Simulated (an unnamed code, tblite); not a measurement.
# TlAgTe$_{2}$ with GFN1-xTB from a Python script

These are simulated results from tblite 0.8.0, not measurements. The cell was built from a prototype and was relaxed with r2SCAN in plane waves (unnamed code). It may be hypothetical. All runs are without spin polarisation.

Space group P-4m2 (No. 115), tetragonal; conventional cell a = 4.734 Å, c = 12.846 Å, 35.98 Å³ an atom. Ag is surrounded by 4 Te at 2.76–2.78 Å; Te is surrounded by 4 Ag at 2.76 Å; Te is surrounded by 2 Ag at 2.78 Å and 2 Tl at 2.90 Å; Tl is surrounded by 4 Te at 2.90–3.02 Å; Te is surrounded by 4 Tl at 3.02 Å.

tblite solves periodic systems at the zone centre alone, so the script builds a cluster of 2×2×1 conventional cells (32 atoms), which folds in a coarse mesh of k points.

run.py reads:

```python
import json
from ase import Atoms
from ase.build import make_supercell
from ase.units import Bohr, GPa, Hartree
from tblite.interface import Calculator

atoms = Atoms(['Ag', 'Te', 'Ag', 'Te', 'Tl', 'Te', 'Tl', 'Te'],
              cell=[[4.73361583, 0.0, 0.0], [0.0, 4.73361583, 0.0], [0.0, 0.0, 12.84619798]],
              scaled_positions=[[0.5, 0.0, 0.889726618], [0.5, 0.5, 0.0], [0.0, 0.5, 0.110273382], [0.0, 0.0, 0.223831482], [0.5, 0.0, 0.354335831], [0.5, 0.5, 0.5], [0.0, 0.5, 0.645664169], [0.0, 0.0, 0.776168518]],
              pbc=True)
cluster = make_supercell(atoms, [[2, 0, 0], [0, 2, 0], [0, 0, 1]])
calc = Calculator('GFN1-xTB', cluster.numbers, cluster.positions / Bohr, lattice=cluster.cell[:] / Bohr, periodic=cluster.pbc)
calc.set('temperature', 0.02 / Hartree)
calc.set('max-iter', 150)
res = calc.singlepoint()
levels = res.get('orbital-energies') * Hartree
nv = round(res.get('orbital-occupations').sum() / 2)
cells = len(cluster) // len(atoms)
out = {'energy_per_cell': res.get('energy') * Hartree / cells, 'homo': levels[nv - 1], 'lumo': levels[nv],
       'stress': (-res.get('virial') * Hartree / cluster.get_volume() / GPa).tolist(), 'charges': res.get('charges')[:len(atoms)].tolist(), 'electrons': 2 * nv / cells}
json.dump(out, open('results.json', 'w'))
for key, value in out.items():
    print(key, value)
```

Command: `python run.py`.

Output:

```
------------------------------------------------------------
  cycle        total energy    energy error   density error
------------------------------------------------------------
      1     -101.2871461951  -1.0116178E+02   7.0229953E-01
      2     -94.34384758941   6.9432986E+00   6.6706523E-01
      3     -97.64464470540  -3.3007971E+00   5.1346766E-01
      4     -101.8115893843  -4.1669447E+00   3.8808263E-01
      5     -102.0417978622  -2.3020848E-01   2.2117127E-01
      6     -102.5677560963  -5.2595823E-01   4.1274668E-02
      7     -102.5870460234  -1.9289927E-02   4.2398251E-02
      8     -102.5842143372   2.8316862E-03   3.5140465E-02
      9     -102.4757459964   1.0846834E-01   7.2124358E-02
     10     -102.6106636380  -1.3491764E-01   1.2131703E-02
     11     -102.6143717412  -3.7081032E-03   3.2244469E-03
     12     -102.6120201960   2.3515452E-03   9.6848781E-03
     13     -102.6125238714  -5.0367542E-04   8.5868582E-03
     14     -102.6144868909  -1.9630195E-03   4.0425102E-04
     15     -102.6144193788   6.7512103E-05   1.6844930E-03
     16     -102.6144460485  -2.6669703E-05   1.3303914E-03
     17     -102.6144706492  -2.4600661E-05   8.7159135E-04
     18     -102.6144882905  -1.7641332E-05   6.7826682E-05
     19     -102.6144881081   1.8241427E-07   1.0305725E-04
     20     -102.6144882891  -1.8104949E-07   6.2027877E-05
     21     -102.6144883733  -8.4182673E-08   2.5637572E-05
     22     -102.6144883873  -1.3981989E-08   1.1706040E-05
------------------------------------------------------------

energy_per_cell -698.070613799893
homo -7.750234614056204
lumo -7.750234589189298
stress [[0.9633890317388742, -4.6667584665841705e-08, 7.471715796040097e-08], [-4.6667584657717475e-08, 0.9633655628298025, 3.2158258535586085e-08], [7.471715796032958e-08, 3.2158258458597275e-08, 0.12313914573072486]]
charges [0.014826821831483095, -0.13547905137583985, 0.014825545049408695, -0.12235045784575224, 0.28769619571019234, -0.22487135707196415, 0.28769340150976475, -0.12234395883777122]
electrons 52.0
```

The cycle table is in hartree for the whole cluster, and the lines after it are in eV (the energy for one cell). The printed stress is in GPa and positive in compression, and the pressure is its mean diagonal.

GFN1-xTB gives no gap at the points read. On the same cell, plane-wave PBE (unnamed code, 6×6×2 k points and the special points) gives no gap (an overlap of 0.39 eV at the points read) and r2SCAN no gap (an overlap of 0.32 eV at the points read); on shared hosts these took about 57 and 110 core-seconds on the 8-atom cell. Spin-orbit coupling, left out in all these runs, can cut or reorder the gap by tenths of an eV, up to about 1 eV with Pb or Bi.

The same script was run on cells scaled at fixed shape and fractional coordinates:

```csv
volume (Å³/atom),energy (meV/atom),"pressure (GPa, positive in compression)",gap (eV)
31.66,130.6,10.14,0.00
33.82,33.8,4.57,0.00
35.98,0.0,0.68,0.00
38.14,10.3,-2.06,0.00
40.30,52.2,-4.03,0.00
```

A Birch-Murnaghan fit puts the minimum at 36.45 Å³/atom, 1.3 % above the given cell, with a bulk modulus of 51 GPa at fixed shape.

xTB was fitted mostly to molecules, and a small cluster samples few k points, so gaps, pressures and kinks along a curve can be far from a solid's.

Spin-orbit coupling is left out; in compounds of Pb, Bi, Tl or Hg it can lower a gap by up to about 1 eV, split its edges or invert the bands.
